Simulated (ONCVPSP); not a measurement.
# Pseudopotential generation for Ta: ONCV, LDA (Perdew-Wang 92)

Aim: build the potential from the settings below, then test how well it stands in for the atom: other configurations, scattering, ghost states and the plane-wave cutoff that it needs.

Program: ONCVPSP 4.0.1. Reference atom: LDA (Perdew-Wang 92), scalar-relativistic, spherical and spin-unpolarised. All values are calculated.

### 1 The design

Typed settings, in words:

```json
{"element": "tantalum (Ta, Z = 73)", "type": "optimised norm-conserving Vanderbilt (ONCV)", "frozen core": "[Xe] 4f14", "valence charge": "5", "reference configuration": "5d3 6s2", "partial waves": "6s: rc 3.00 bohr, ncon 4, nbas 7, qcut 2.4 1/bohr, 1 projector; p scattering state at 0.04 Ha: rc 3.00 bohr, ncon 4, nbas 8, qcut 3.3 1/bohr, 3 projectors, debl 2.2 Ha; 5d: rc 2.15 bohr, ncon 3, nbas 8, qcut 8.6 1/bohr, 2 projectors, debl 2.1 Ha", "local potential": "polynomial inside 1.90 bohr (lpopt 5, dvloc0 -1 Ha)", "core correction": "Teter function, fcfact 3.75, rcfact 1.3"}
```

An earlier all-electron run gives the scale for the radii.

All-electron outer shells of the reference configuration (LDA (PZ), scalar-relativistic, ld1.x):

```json
{"shell": "4f", "level (eV)": "-24.93", "outermost node (bohr)": "–", "outermost maximum (bohr)": "0.44"}
{"shell": "6s", "level (eV)": "-5.62", "outermost node (bohr)": "1.32", "outermost maximum (bohr)": "2.74"}
{"shell": "5d", "level (eV)": "-3.79", "outermost node (bohr)": "0.65", "outermost maximum (bohr)": "1.58"}
{"shell": "6p", "level (eV)": "-1.48", "outermost node (bohr)": "1.59", "outermost maximum (bohr)": "3.89"}
```

### 2 Generation

Contents of Ta.dat:

```
# ATOM AND REFERENCE CONFIGURATION
# atsym  z   nc   nv     iexc    psfile
  Ta 73.00   12    2  -001012      upf
#
#   n    l    f
    1    0    2.00
    2    0    2.00
    2    1    6.00
    3    0    2.00
    3    1    6.00
    3    2   10.00
    4    0    2.00
    4    1    6.00
    4    2   10.00
    4    3   14.00
    5    0    2.00
    5    1    6.00
    5    2    3.00
    6    0    2.00
#
# PSEUDOPOTENTIAL AND OPTIMIZATION
# lmax
    2
#
#   l,   rc,      ep,       ncon, nbas, qcut
    0    3.00    0.00    4    7    2.40
    1    3.00    0.04    4    8    3.30
    2    2.15    0.00    3    8    8.60
#
# LOCAL POTENTIAL
# lloc, lpopt,  rc(5),   dvloc0
    4    5    1.90   -1.00
#
# VANDERBILT-KLEINMAN-BYLANDER PROJECTORs
# l, nproj, debl
    0    1    2.50
    1    3    2.20
    2    2    2.10
#
# MODEL CORE CHARGE
# icmod, fcfact, rcfact
    3    3.75    1.30
#
# LOG DERIVATIVE ANALYSIS
# epsh1, epsh2, depsh
   -2.00    5.00    0.02
#
# OUTPUT GRID
# rlmax, drl
    6.00    0.01
#
# TEST CONFIGURATIONS
# ncnf
    4
# nvcnf
#   n    l    f
    2
    5    2    3.00
    6    0    1.00
#
    2
    5    2    3.00
    6    0    0.00
#
    2
    5    2    2.00
    6    0    0.00
#
    2
    5    2    3.50
    6    0    1.50
#
```

Started as:

```bash
$ oncvpsp.x < Ta.dat > Ta.out
```

What the program wrote to Ta.out (without the consistency checks and plot data):

```text
ONCVPSP  (Optimized Norm-Conservinng Vanderbilt PSeudopotential)
scalar-relativistic version 4.0.1

#   n    l    f        energy (Ha)
    1    0    2.00    -2.4737703E+03
    2    0    2.00    -4.2506209E+02
    2    1    6.00    -3.7263265E+02
    3    0    2.00    -9.7354838E+01
    3    1    6.00    -8.1763684E+01
    3    2   10.00    -6.3541866E+01
    4    0    2.00    -1.9824077E+01
    4    1    6.00    -1.4707383E+01
    4    2   10.00    -8.1583744E+00
    4    3   14.00    -9.1612882E-01
    5    0    2.00    -2.6898249E+00
    5    1    6.00    -1.4538906E+00
    5    2    3.00    -1.3900802E-01
    6    0    2.00    -2.0626629E-01

Reference configufation results
  iterations    28
  all-electron total energy (Ha)   -1.55953442D+04

Begin loop to  construct optimized pseudo wave functions
and semi-local pseudopoentials for all angular momenta

Calculating optimized projector #   1

 for l=   0

    Fraction of norm inside rc  0.459612
    Optimizing pswf for qcut=   2.39 a_B^-1,  ecut=   2.87 Ha
    Residual kinetic energy error=  1.02D-03 Ha

    Energy error per electron        Cutoff
         Ha          eV             Ha
         0.01000     0.27211        1.75
         0.00100     0.02721        2.93
         0.00010     0.00272       10.59
         0.00001     0.00027       13.49

WARNING wellstate: moderately localized bound state found for n= 6 l=  1
WARNING scattering state with energy  0.05000000
WARNING will be used for the first projector

   Wellstate for l =  1  n =  6
     eigenvalue =   0.0500
     asymptotic potential =   0.5500
     half-point radius =  4.8339

   Wellstate for l =  1  n =  9
     eigenvalue =   2.2500
     asymptotic potential =   2.7500
     half-point radius =  5.9750

   Wellstate for l =  1  n = 10
     eigenvalue =   4.4500
     asymptotic potential =   4.9500
     half-point radius =  5.2034

Calculating optimized projector #   1

 for l=   1

    Fraction of norm inside rc  0.352042
    Optimizing pswf for qcut=   3.30 a_B^-1,  ecut=   5.44 Ha
    Residual kinetic energy error=  1.50D-05 Ha

    Energy error per electron        Cutoff
         Ha          eV             Ha
         0.01000     0.27211        1.31
         0.00100     0.02721        2.44
         0.00010     0.00272        3.32
         0.00001     0.00027       12.98

Calculating optimized projector #   2

 for l=   1

    Fraction of norm inside rc  0.137639
    Optimizing pswf for qcut=   3.30 a_B^-1,  ecut=   5.44 Ha
    Residual kinetic energy error=  1.71D-03 Ha

    Energy error per electron        Cutoff
         Ha          eV             Ha
         0.01000     0.27211        4.38
         0.00100     0.02721       11.12
         0.00010     0.00272       29.00
         0.00001     0.00027       36.42

Calculating optimized projector #   3

 for l=   1

    Fraction of norm inside rc  0.152119
    Optimizing pswf for qcut=   3.30 a_B^-1,  ecut=   5.44 Ha
    Residual kinetic energy error=  1.56D-01 Ha

    Energy error per electron        Cutoff
         Ha          eV             Ha
         0.01000     0.27211       10.90
         0.00100     0.02721       34.54
         0.00010     0.00272       39.93
         0.00001     0.00027       51.36

   Wellstate for l =  2  n =  7
     eigenvalue =   1.9610
     asymptotic potential =   2.4610
     half-point radius =  4.1248

Calculating optimized projector #   1

 for l=   2

    Fraction of norm inside rc  0.555913
    Optimizing pswf for qcut=   8.60 a_B^-1,  ecut=  36.99 Ha
    Residual kinetic energy error=  6.36D-10 Ha

    Energy error per electron        Cutoff
         Ha          eV             Ha
         0.01000     0.27211        9.95
         0.00100     0.02721       13.59
         0.00010     0.00272       16.68
         0.00001     0.00027       19.28

Calculating optimized projector #   2

 for l=   2

    Fraction of norm inside rc  0.139367
    Optimizing pswf for qcut=   8.60 a_B^-1,  ecut=  36.99 Ha
    Residual kinetic energy error=  6.44D-10 Ha

    Energy error per electron        Cutoff
         Ha          eV             Ha
         0.01000     0.27211       11.25
         0.00100     0.02721       14.75
         0.00010     0.00272       17.71
         0.00001     0.00027       20.14

Construct Vanderbilt / Kleinmman-Bylander projectors

B matrix Hermiticity error, ll=   1
   1   2    9.3344E-05
   1   3   -1.1869E-04
   2   3    1.2320E-04

  Orthonormal projector coefficients  6.6797E+00  2.3395E+00  4.0598E-01

B matrix Hermiticity error, ll=   2
   1   2   -1.6777E-04

  Orthonormal projector coefficients  9.4950E-01  2.0434E-01

Model core correction analysis
  based on d2Exc/dn_idn_j

d2excae - all-electron derivatives

   -1.657044D-02   -1.352020D-02
   -1.351807D-02   -2.197310D-02

d2excps - pseudofunction derivatives with no core correction

   -3.542280D-02   -1.837767D-02
   -1.837704D-02   -2.427181D-02

rms 2nd derivative error    1.009827E-02

rmatch, rhocmatch    1.9679    0.4717

Teter function model core charge with specified parameters

d2excps - pseudofunction derivatives with core correction

   -2.513722D-02   -1.558463D-02
   -1.558281D-02   -2.257093D-02

rms 2nd derivative error    4.535200E-03

Pseudoatom total energy   -4.850833

Diagnostic tests using Vanderbilt-Kleinman-Bylander pseudopotentials
  1 or more projectors used as specified by nproj input data

   l    rcore       rmatch      e in        delta e   norm test  slope test

   0   3.0092708   3.1006388  -0.2062663  -0.0000005   0.9999998   1.0000057

   1   3.0092708   3.1006388   0.0500000   0.0000008   1.0000544   1.0000544
   1   3.0092708   3.1006388   2.2500000   0.0000235   1.0001636   1.0001636
   1   3.0092708   3.1006388   4.4500000   0.0000089   1.0001364   1.0001364

   2   2.1526546   2.2180138  -0.1390080  -0.0000001   1.0000495   1.0000522
   2   2.1526546   2.2180138   1.9609920   0.0000366   1.0002046   1.0002046

 Testing for bound ghosts
   n   l    E NL Schr. Eq   E Basis Diag.   E Cutoff

       0                       -2.312533     13.85  WARNING - GHOST(-)
   1   0       -0.206267       -0.205666     13.85

   2   1       -0.054349       -0.045505     43.40

   3   2       -0.139008       -0.135815     74.26

 Testing for highly-localized positive-energy ghosts
       l    <radius>/rc     E Basis Diag.   E Cutoff

       1        0.689029        3.638499     43.40  WARNING - GHOST(+)

Test configuration 0

   n   l     f        eae           eps        diff
   1   0  2.0000-2473.77031256
   2   0  2.0000 -425.06208905
   2   1  6.0000 -372.63264963
   3   0  2.0000  -97.35483788
   3   1  6.0000  -81.76368361
   3   2 10.0000  -63.54186609
   4   0  2.0000  -19.82407657
   4   1  6.0000  -14.70738333
   4   2 10.0000   -8.15837441
   4   3 14.0000   -0.91612882
   5   0  2.0000   -2.68982487
   5   1  6.0000   -1.45389064
   5   2  3.0000   -0.13900802   -0.13900815   -1.23D-07
   6   0  2.0000   -0.20626629   -0.20626675   -4.59D-07

    Total energies and differences
      AE_ref= -1.55953442D+04  AE_tst= -1.55953442D+04  dif=  0.00D+00
      PS_ref= -4.85083296D+00  PS_tst= -4.85083296D+00  dif=  2.66D-15
      PSP excitation error= -2.66D-15

Test configuration 1

   n   l     f        eae           eps        diff
   1   0  2.0000-2474.04028140
   2   0  2.0000 -425.33030804
   2   1  6.0000 -372.90093880
   3   0  2.0000  -97.62313853
   3   1  6.0000  -82.03198611
   3   2 10.0000  -63.81005602
   4   0  2.0000  -20.09243828
   4   1  6.0000  -14.97572689
   4   2 10.0000   -8.42663470
   4   3 14.0000   -1.18428729
   5   0  2.0000   -2.95784342
   5   1  6.0000   -1.72213146
   5   2  3.0000   -0.39533187   -0.39495387    3.78D-04
   6   0  1.0000   -0.43753262   -0.43769987   -1.67D-04

    Total energies and differences
      AE_ref= -1.55953442D+04  AE_tst= -1.55950247D+04  dif=  3.19D-01
      PS_ref= -4.85083296D+00  PS_tst= -4.53116733D+00  dif=  3.20D-01
      PSP excitation error= -1.76D-04

Test configuration 2

   n   l     f        eae           eps        diff
   1   0  2.0000-2474.35260788
   2   0  2.0000 -425.64023169
   2   1  6.0000 -373.21097073
   3   0  2.0000  -97.93277729
   3   1  6.0000  -82.34163088
   3   2 10.0000  -64.11960479
   4   0  2.0000  -20.40215602
   4   1  6.0000  -15.28544159
   4   2 10.0000   -8.73625985
   4   3 14.0000   -1.49362762
   5   0  2.0000   -3.26645362
   5   1  6.0000   -2.02985650
   5   2  3.0000   -0.68465087   -0.68461221    3.87D-05

    Total energies and differences
      AE_ref= -1.55953442D+04  AE_tst= -1.55944624D+04  dif=  8.82D-01
      PS_ref= -4.85083296D+00  PS_tst= -3.96823239D+00  dif=  8.83D-01
      PSP excitation error= -8.16D-04

Test configuration 3

psatom: WARNING lschvkbb convergence error n,l,iter=   1   0  38
ea(ii),et,emin,emax -7.334712E-01 -7.532598E-01 -7.532598E-01 -7.532598E-01
run_config: WARNING for fully non-local PS atom, stg. 1
 WARNING no output for configuration 4

Test configuration 4

   n   l     f        eae           eps        diff
   1   0  2.0000-2473.73863469
   2   0  2.0000 -425.02877380
   2   1  6.0000 -372.59939368
   3   0  2.0000  -97.32201545
   3   1  6.0000  -81.73085942
   3   2 10.0000  -63.50887502
   4   0  2.0000  -19.79115359
   4   1  6.0000  -14.67439189
   4   2 10.0000   -8.12524301
   4   3 14.0000   -0.88303362
   5   0  2.0000   -2.65698178
   5   1  6.0000   -1.42327398
   5   2  3.5000   -0.12011723   -0.11957912    5.38D-04
   6   0  1.5000   -0.19722383   -0.19756588   -3.42D-04

    Total energies and differences
      AE_ref= -1.55953442D+04  AE_tst= -1.55953081D+04  dif=  3.61D-02
      PS_ref= -4.85083296D+00  PS_tst= -4.81444898D+00  dif=  3.64D-02
      PSP excitation error= -3.00D-04
```

Wall time 3.7 s (1 thread of Intel Xeon 6975P-C, shared host).

The projector energies used in the p channel were 0.050, 2.250, 4.450 Ha; the program set a typed value aside.

All-electron and pseudo partial waves u(r) = r·R(r), from the program's wave files:

```tsv
r (bohr)	6s AE	6s PS
0.150	-0.1253	0.0048
0.300	0.1410	0.0126
0.450	0.1176	0.0258
0.600	-0.1080	0.0457
0.750	-0.2626	0.0726
0.900	-0.2914	0.1062
1.050	-0.2258	0.1459
1.200	-0.1090	0.1912
1.350	0.0262	0.2416
1.500	0.1592	0.2966
1.650	0.2787	0.3548
1.800	0.3798	0.4141
1.950	0.4612	0.4713
2.100	0.5237	0.5228
2.250	0.5692	0.5653
2.400	0.5997	0.5967
2.550	0.6175	0.6161
2.700	0.6248	0.6245
2.850	0.6235	0.6234
3.000	0.6152	0.6152
3.150	0.6014	0.6014
3.300	0.5835	0.5835
3.450	0.5624	0.5624
3.600	0.5390	0.5390
3.750	0.5141	0.5141
3.900	0.4882	0.4882
```

Densities times 4π (e/bohr³); a dash where the program caps the true core:

```tsv
r (bohr)	pseudo valence	true core	model core
0.150	0.004078	–	1.75
0.450	0.1249	–	1.604
0.750	0.5106	–	1.345
1.050	0.8256	–	1.029
1.350	0.8146	–	0.7147
1.650	0.6371	1.585	0.4472
1.950	0.4688	0.5054	0.2491
2.250	0.3453	0.1588	0.1215
2.550	0.2518	0.0499	0.05048
2.850	0.1791	0.01577	0.01705
3.150	0.1248	0.005027	0.00427
3.450	0.08559	0.001616	0.00062
3.750	0.05804	0.0005242	1.264e-05
```

### 3 Transferability, from the output's test configurations

1 test gave no usable energy difference (5d2 6s0).

Excitation and ionisation energies from 5d3 6s2, with the error of the potential.

| valence configuration | charge | ΔE all-electron (eV) | error AE − PS (meV) |
| --- | --- | --- | --- |
| 5d3 6s1 | +1 | 8.694 | -4.8 |
| 5d3 6s0 | +2 | 23.995 | -22 |
| 5d3.5 6s1.5 | 0 | 0.982 | -8.2 |

### 4 Logarithmic derivatives

Taken from the files of the generation run. The phase is arctan(r·R′/R) of the radial function R, unwrapped, with energies in Ha. A pole is an energy at which the radial function vanishes at the test radius. The pseudo phase is shifted by a multiple of π to meet the all-electron one at the reference energy. Levels narrower than the energy grid can be missing from the poles. The last column is the largest difference on the grid between −0.5 and +0.5 Ha.

| channel | radius (bohr) | reference (Ha) | poles AE | poles PS | window around the reference with phases within 0.05 rad (Ha) | largest difference near zero (rad) |
| --- | --- | --- | --- | --- | --- | --- |
| s | 3.05 | -0.21 | 0.54, 3.88 | 0.48, 2.29 | below 0.8 | 0.010 |
| p | 3.05 | 0.05 | -1.44, 1.17, 4.71 | 1.16, 3.66, 4.71 | -1.3 to 3.6 | 0.010 |
| d | 2.18 | -0.14 | 0.64 | 0.64 | the whole range | 0.000 |

Phases (rad) along the scan:

```tsv
E (Ha)	s AE	s PS	p AE	p PS
-1.98	1.344	1.343	1.345	-1.779
-1.62	1.302	1.300	1.268	-1.809
-1.26	1.231	1.228	-1.809	-1.855
-0.90	1.073	1.068	-1.916	-1.935
-0.54	0.471	0.462	-2.101	-2.114
-0.18	-1.022	-1.022	-2.751	-2.757
0.18	-1.427	-1.433	-4.096	-4.097
0.54	-1.573	-1.591	-4.501	-4.504
0.90	-1.675	-1.743	-4.646	-4.649
1.26	-1.809	-2.368	-4.732	-4.735
1.62	-2.174	-4.407	-4.811	-4.813
1.98	-3.796	-4.631	-4.924	-4.925
2.34	-4.407	-4.722	-5.234	-5.234
2.70	-4.556	-4.802	-6.859	-6.886
3.06	-4.625	-4.930	-7.547	-7.561
3.42	-4.670	-5.459	-7.697	-7.711
3.78	-4.704	-7.341	-7.764	-10.890
4.14	-4.734	-7.651	-7.806	-10.947
4.50	-4.766	-7.742	-7.838	-10.979
4.86	-4.808	-7.790	-7.865	-11.006
```

### 5 Plane-wave cutoff and ghosts

Read off the output, the cutoffs (Ha) at which the residual kinetic energy of the hardest occupied pseudo-wave falls to 1 and 0.1 mHa per electron: 14 Ha and 17 Ha.

The program's own ghost test: GHOST(-) flagged for s at -62.9 eV; GHOST(+) flagged for p at 99.0 eV.

Cutoff (Ha) at which the first wave of each channel reaches a given error (Ha per electron):

```tsv
error	s	p	d
1.0e-02	1.8	1.3	9.9
3.2e-03	2.4	2.1	11.8
1.0e-03	2.9	2.4	13.6
3.2e-04	5.6	2.8	15.2
1.0e-04	10.6	3.3	16.7
3.2e-05	12.4	4.0	18.2
1.0e-05	13.5	13.0	19.3
```

### 6 Summary of results

```
                                                quantity                                   value
  cutoffs for 1 and 0.1 mHa per electron, occupied waves                         14 Ha and 17 Ha
                                            bound ghosts                          s at -62.93 eV
                                          GHOST(+) flags                              p at 99 eV
                            largest test error (AE − PS)  -22 meV, for 5d3 6s0 (1 test unsolved)
largest phase difference near zero energy, channels read                               0.010 rad
 rms error of d²Exc/dn², without and with the model core                      10.10 and 4.54 mHa
                 projector energies reset by the program               p: 0.050, 2.250, 4.450 Ha
```

A bound ghost (s) makes it unfit for use: electrons can fall into a state that the atom doesn't have. By total energies transferability is good where solved: the largest error is 22 meV on 24.0 eV, for 5d3 6s0. Atomic tests can pass in spite of a ghost, since they solve only for the levels asked. Of the tests 1 gave no usable energy difference, which is a warning in itself. It counts as soft on the atom at that tolerance, with 14 Ha needed at the looser tolerance. At the looser tolerance the 5d wave is the slowest; 6s needs 3 Ha. Near zero energy the phases of the channels with partial waves agree within 0.010 rad. The program also flags highly localised states, GHOST(+) (p). All of this concerns the isolated atom, not yet a solid.
